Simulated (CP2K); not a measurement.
# BGeH4O2 (SMILES O[B](O)[GeH2]) at AM1

What is the vertical ionisation energy of BGeH4O2 at AM1? 

Program for the calculation: CP2K 2026.2.

1 further run of the same task is left out (set aside as unsound or not needed).

## (1) Starting point

BGeH4O2: 8 atoms, total charge 0, spin state doublet. As SMILES, `O[B](O)[GeH2]`. Geometry: a GFN2-xTB relaxation, a rough one for these elements and not checked as a minimum. This is one conformer, not always the lowest.

Bond lengths: O1–B2 1.345 Å, B2–O3 1.345 Å, B2–Ge4 2.040 Å, O1–H5 0.961 Å, O3–H6 0.961 Å, Ge4–H7 1.536 Å, Ge4–H8 1.537 Å. Angles: O1–B2–O3 126.1°, O1–B2–Ge4 116.6°, O3–B2–Ge4 117.1°, B2–O1–H5 119.5°, B2–O3–H6 119.5°, B2–Ge4–H7 108.9°, B2–Ge4–H8 109.1°, H7–Ge4–H8 97.7°.

## (2) Energy and gradient at AM1

Contents of cp2k_ase.py:

```python
import numpy as np
from ase import Atoms
from ase.calculators.cp2k import CP2K

atoms = Atoms(['O', 'B', 'O', 'Ge', 'H', 'H', 'H', 'H'],
              positions=[(-0.253620, 1.358820, -0.673000),
                         (0.169570, 0.342860, 0.100190),
                         (1.362130, 0.258980, 0.716460),
                         (-1.168150, -1.155420, 0.454260),
                         (0.329140, 2.105900, -0.833000),
                         (2.004140, 0.964660, 0.603520),
                         (-2.015000, -1.373680, -0.808930),
                         (-0.428200, -2.502120, 0.440500)])
atoms.set_cell([14.0, 14.6, 11.5])
atoms.center()
template = """
&FORCE_EVAL
  METHOD Quickstep
  &DFT
    MULTIPLICITY 2
    UKS T
    &QS
      METHOD AM1
      EPS_DEFAULT 1.0E-10
      &SE
        &COULOMB
          CUTOFF [angstrom] 50
          RC_RANGE [angstrom] 0
        &END COULOMB
        &EXCHANGE
          CUTOFF [angstrom] 50
          RC_RANGE [angstrom] 0
        &END EXCHANGE
      &END SE
    &END QS
    &POISSON
      PERIODIC NONE
      POISSON_SOLVER ANALYTIC
    &END POISSON
    &SCF
      SCF_GUESS ATOMIC
      EPS_SCF 1.0E-07
      MAX_SCF 80
      ADDED_MOS 2
      &DIAGONALIZATION
        ALGORITHM STANDARD
      &END DIAGONALIZATION
      &MIXING
        METHOD DIRECT_P_MIXING
        ALPHA 0.4
      &END MIXING
    &END SCF
    &PRINT
      &MOMENTS
        PERIODIC F
        REFERENCE COM
        MAX_MOMENT 1
      &END MOMENTS
      &MO ON
        ENERGIES T
        OCCUPATION_NUMBERS T
        NDIGITS 6
        &EACH
          QS_SCF 0
        &END EACH
        ADD_LAST NUMERIC
      &END MO
      &HIRSHFELD OFF
      &END HIRSHFELD
    &END PRINT
  &END DFT
  &SUBSYS
  &END SUBSYS
&END FORCE_EVAL
"""
calculator = CP2K(command="cp2k.psmp -s", label="run", inp=template, basis_set=None, basis_set_file=None, potential_file=None, pseudo_potential=None, xc=None, cutoff=None, max_scf=None, charge=None, uks=False,
            force_eval_method=None, print_level="LOW", poisson_solver=None, stress_tensor=False)
atoms.calc = calculator
e = atoms.get_potential_energy()
f = atoms.get_forces()
print(f"energy = {e:.6f} eV")
print("forces (eV/angstrom):")
for s, v in zip(atoms.get_chemical_symbols(), f):
    print(f"{s:2s} {v[0]:10.5f} {v[1]:10.5f} {v[2]:10.5f}")
```

Started as:

```sh
$ OMP_NUM_THREADS=1 python cp2k_ase.py
```

The log of the run:

```text
energy = -849.356150 eV
forces (eV/angstrom):
O    -0.24182   -0.06172   -0.12989
B    -0.30236    0.04996    0.40368
O     0.02766   -0.27299    0.11667
Ge    0.88877    0.33868   -0.80762
H     0.42597   -0.42059    0.39649
H    -0.53028    0.24110   -0.42705
H    -0.37590    0.23184    0.03395
H     0.10796   -0.10627    0.41377
```

run.out:

```text
CP2K| version string:                                       CP2K version 2026.2
 CP2K| Input file name                                                   run.inp

 GLOBAL| Basis set file name                                           BASIS_SET
 GLOBAL| Potential file name                                           POTENTIAL
 GLOBAL| Coordinate file name                                      __STD_INPUT__
 GLOBAL| Method name                                                        CP2K
 GLOBAL| Project name                                                        run
 GLOBAL| Run type                                                   ENERGY_FORCE
 GLOBAL| FFT library                                                       FFTW3
 GLOBAL| Diagonalization library                                       ScaLAPACK
 GLOBAL| Global print level                                                  LOW
 GLOBAL| Total number of message passing processes                             1
 GLOBAL| Number of threads for this process                                    1
 GLOBAL| CPU model name                                                  UNKNOWN

 GENERATE|  Preliminary Number of Bonds generated:                             0
 GENERATE|  Achieved consistency in connectivity generation.

 *** WARNING in qs_kind_types.F:2264 :: Information provided in the input ***
 *** file regarding BASIS for KIND <O> will be ignored!                   ***

 *** WARNING in qs_kind_types.F:2264 :: Information provided in the input ***
 *** file regarding BASIS for KIND <B> will be ignored!                   ***

 *** WARNING in qs_kind_types.F:2264 :: Information provided in the input ***
 *** file regarding BASIS for KIND <Ge> will be ignored!                  ***

 *** WARNING in qs_kind_types.F:2264 :: Information provided in the input ***
 *** file regarding BASIS for KIND <H> will be ignored!                   ***

                                   2008 - 2015

 SEMIEMPIRICAL|                             Coulomb Integral cutoff/taper values
 SEMIEMPIRICAL| Cutoff [a.u.]                                             94.486
 SEMIEMPIRICAL| Taper  [a.u.]                                             94.486
 SEMIEMPIRICAL| Range  [a.u.]                                              0.000

 SEMIEMPIRICAL|                            Exchange Integral cutoff/taper values
 SEMIEMPIRICAL| Cutoff [a.u.]                                             94.486
 SEMIEMPIRICAL| Taper  [a.u.]                                             94.486
 SEMIEMPIRICAL| Range  [a.u.]                                              0.000

 TOTAL NUMBERS AND MAXIMUM NUMBERS

  Total number of            - Atomic kinds:                                   4
                             - Atoms:                                          8
                             - Shell sets:                                    12
                             - Shells:                                        12
                             - Primitive Cartesian functions:                 72
                             - Cartesian basis functions:                     20
                             - Spherical basis functions:                     20

  Maximum angular momentum of the orbital basis functions:                     1

 SCF PARAMETERS         Density guess:                                    ATOMIC
                        --------------------------------------------------------
                        max_scf:                                              80
                        max_scf_history:                                       0
                        max_diis:                                              4
                        --------------------------------------------------------
                        eps_scf:                                        1.00E-07
                        eps_scf_history:                                0.00E+00
                        eps_diis:                                       1.00E-01
                        eps_eigval:                                     1.00E-05
                        --------------------------------------------------------
                        level_shift [a.u.]:                             0.000000
                        added MOs                                         2    2
                        --------------------------------------------------------
                        Mixing method:                           DIRECT_P_MIXING
                        --------------------------------------------------------
                        No outer SCF

 Extrapolation method: initial_guess

 Spin 1

 Number of electrons:                                                         12
 Number of occupied orbitals:                                                 12
 Number of molecular orbitals:                                                14

 Spin 2

 Number of electrons:                                                         11
 Number of occupied orbitals:                                                 11
 Number of molecular orbitals:                                                13

 Number of orbital functions:                                                 20
 Number of independent orbital functions:                                     20

 SCF WAVEFUNCTION OPTIMIZATION

  Step     Update method      Time    Convergence         Total energy    Change
  ------------------------------------------------------------------------------
     1 P_Mix/Diag. 0.40E+00    0.0     0.35288119       -25.8966812672 -2.59E+01
     2 P_Mix/Diag. 0.40E+00    0.0     0.21601717       -27.6706939393 -1.77E+00
     3 P_Mix/Diag. 0.40E+00    0.0     0.13142873       -28.9472765677 -1.28E+00
     4 P_Mix/Diag. 0.40E+00    0.0     0.08338991       -29.7967124976 -8.49E-01
     5 DIIS/Diag.  0.71E-02    0.0     0.06724364       -30.3394848083 -5.43E-01
     6 DIIS/Diag.  0.35E-02    0.0     0.00877859       -31.2128802937 -8.73E-01
     7 DIIS/Diag.  0.15E-02    0.0     0.03768389       -31.2130179695 -1.38E-04
     8 DIIS/Diag.  0.14E-01    0.0     0.03091651       -31.2042924409  8.73E-03
     9 DIIS/Diag.  0.55E-02    0.0     0.01482947       -31.2121423618 -7.85E-03
    10 DIIS/Diag.  0.45E-03    0.0     0.00336135       -31.2132554023 -1.11E-03
    11 DIIS/Diag.  0.20E-03    0.0     0.00177676       -31.2132639971 -8.59E-06
    12 DIIS/Diag.  0.37E-04    0.0     0.00019452       -31.2132654597 -1.46E-06
    13 DIIS/Diag.  0.11E-04    0.0     0.00006766       -31.2132655186 -5.88E-08
    14 DIIS/Diag.  0.59E-05    0.0     0.00003512       -31.2132655275 -8.99E-09
    15 DIIS/Diag.  0.28E-05    0.0     0.00002547       -31.2132655290 -1.48E-09
    16 DIIS/Diag.  0.10E-05    0.0     0.00000914       -31.2132655295 -4.34E-10
    17 DIIS/Diag.  0.56E-06    0.0     0.00000281       -31.2132655295 -6.06E-11
    18 DIIS/Diag.  0.36E-06    0.0     0.00000101       -31.2132655295 -1.38E-11
    19 DIIS/Diag.  0.26E-06    0.0     0.00000068       -31.2132655295 -3.16E-12
    20 DIIS/Diag.  0.25E-06    0.0     0.00000151       -31.2132655295 -4.23E-13
    21 DIIS/Diag.  0.12E-06    0.0     0.00000106       -31.2132655295 -2.24E-12
    22 DIIS/Diag.  0.19E-06    0.0     0.00000036       -31.2132655295  8.35E-13
    23 DIIS/Diag.  0.16E-06    0.0     0.00000024       -31.2132655295 -5.90E-13
    24 DIIS/Diag.  0.14E-06    0.0     0.00000025       -31.2132655295 -2.91E-13
    25 DIIS/Diag.  0.12E-06    0.0     0.00000013       -31.2132655295 -2.70E-13
    26 DIIS/Diag.  0.12E-06    0.0     0.00000016       -31.2132655295 -1.42E-14
    27 DIIS/Diag.  0.10E-06    0.0     0.00000013       -31.2132655295 -1.42E-13
    28 DIIS/Diag.  0.92E-07    0.0     0.00000011       -31.2132655295 -1.28E-13
    29 DIIS/Diag.  0.83E-07    0.0     0.00000008       -31.2132655295 -7.46E-14

  *** SCF run converged in    29 steps ***

  Core-core repulsion energy [eV]:                           1271.86375821770866
  Core Hamiltonian energy [eV]:                             -1381.81079043225759
  Two-electron integral energy [eV]:                        -1478.81823505277362
  Electronic energy [eV]:                                   -2121.21990795864440

  Total energy [eV]:                                         -849.35614974093585

  Atomic reference energy [eV]:                               844.17895998080598
  Heat of formation [kcal/mol]:                              -119.38884155744712

 MO| ALPHA EIGENVALUES AND OCCUPATION NUMBERS
 MO|
 MO|  Index      Eigenvalue [a.u.]        Eigenvalue [eV]             Occupation
 MO|      1              -1.411301             -38.403464               1.000000
 MO|      2              -1.341665             -36.508572               1.000000
 MO|      3              -0.815958             -22.203348               1.000000
 MO|      4              -0.720068             -19.594046               1.000000
 MO|      5              -0.609290             -16.579617               1.000000
 MO|      6              -0.540721             -14.713766               1.000000
 MO|      7              -0.526981             -14.339892               1.000000
 MO|      8              -0.478851             -13.030187               1.000000
 MO|      9              -0.456216             -12.414277               1.000000
 MO|     10              -0.405852             -11.043789               1.000000
 MO|     11              -0.403817             -10.988421               1.000000
 MO|     12              -0.331471              -9.019780               1.000000
 MO|     13               0.008104               0.220524               0.000000
 MO|     14               0.034038               0.926222               0.000000
 MO| Sum:                                                              12.000000
 MO| E(Fermi):           -0.331471 a.u.         -9.019780 eV
 MO| Band gap:            0.339575 a.u.          9.240305 eV

 MO| BETA EIGENVALUES AND OCCUPATION NUMBERS
 MO|
 MO|  Index      Eigenvalue [a.u.]        Eigenvalue [eV]             Occupation
 MO|      1              -1.410998             -38.395195               1.000000
 MO|      2              -1.341644             -36.507987               1.000000
 MO|      3              -0.815421             -22.188724               1.000000
 MO|      4              -0.720357             -19.601897               1.000000
 MO|      5              -0.607834             -16.539991               1.000000
 MO|      6              -0.540255             -14.701097               1.000000
 MO|      7              -0.517046             -14.069546               1.000000
 MO|      8              -0.478983             -13.033786               1.000000
 MO|      9              -0.455220             -12.387167               1.000000
 MO|     10              -0.406335             -11.056933               1.000000
 MO|     11              -0.401975             -10.938290               1.000000
 MO|     12              -0.053628              -1.459295               0.000000
 MO|     13               0.014238               0.387437               0.000000
 MO| Sum:                                                              11.000000
 MO| E(Fermi):           -0.401975 a.u.        -10.938290 eV
 MO| Band gap:            0.348347 a.u.          9.478996 eV

 SE_DIPOLE| Dipole type                                             non-periodic
 SE_DIPOLE| Moment [a.u.]          -0.36480403      -0.46037155       0.05772580
 SE_DIPOLE| Moment [Debye]         -0.92723927      -1.17014764       0.14672433
 SE_DIPOLE| Derivative [a.u.]       0.00000000       0.00000000       0.00000000

 ENERGY| Total FORCE_EVAL ( QS ) energy [hartree]            -31.213265529540266

 -------------------------------------------------------------------------------
 -                                                                             -
 -                                T I M I N G                                  -
 -                                                                             -
 -------------------------------------------------------------------------------
 SUBROUTINE                       CALLS  ASD         SELF TIME        TOTAL TIME
                                MAXIMUM       AVERAGE  MAXIMUM  AVERAGE  MAXIMUM
 CP2K                                 1  1.0    0.040    0.040    0.127    0.127
 qs_forces                            1  2.0    0.000    0.000    0.076    0.076
 qs_energies                          1  3.0    0.000    0.000    0.074    0.074
 scf_env_do_scf                       1  4.0    0.000    0.000    0.072    0.072
 scf_env_do_scf_inner_loop           29  5.0    0.002    0.002    0.072    0.072
 qs_scf_new_mos                      29  6.0    0.000    0.000    0.053    0.053
 calculate_dm_sparse                 58  7.0    0.000    0.000    0.034    0.034
 cp_dbcsr_plus_fm_fm_t               58  8.0    0.001    0.001    0.034    0.034
 dbcsr_multiply_generic              58  9.0    0.002    0.002    0.026    0.026
 rebuild_ks_matrix                   30  6.9    0.000    0.000    0.015    0.015
 build_se_fock_matrix                30  7.9    0.000    0.000    0.015    0.015
 qs_ks_update_qs_env                 29  6.0    0.000    0.000    0.015    0.015
 make_m2s                           116 10.0    0.001    0.001    0.013    0.013
 build_fock_matrix_coulomb           30  8.9    0.002    0.002    0.012    0.012
 dbcsr_finalize                    1037 11.1    0.003    0.003    0.009    0.009
 -------------------------------------------------------------------------------

 -------------------------------------------------------------------------------
```

It took 0.97 s on 1 thread of Arm Neoverse V1, shared host.

(Part 1 of 2 ends here.)
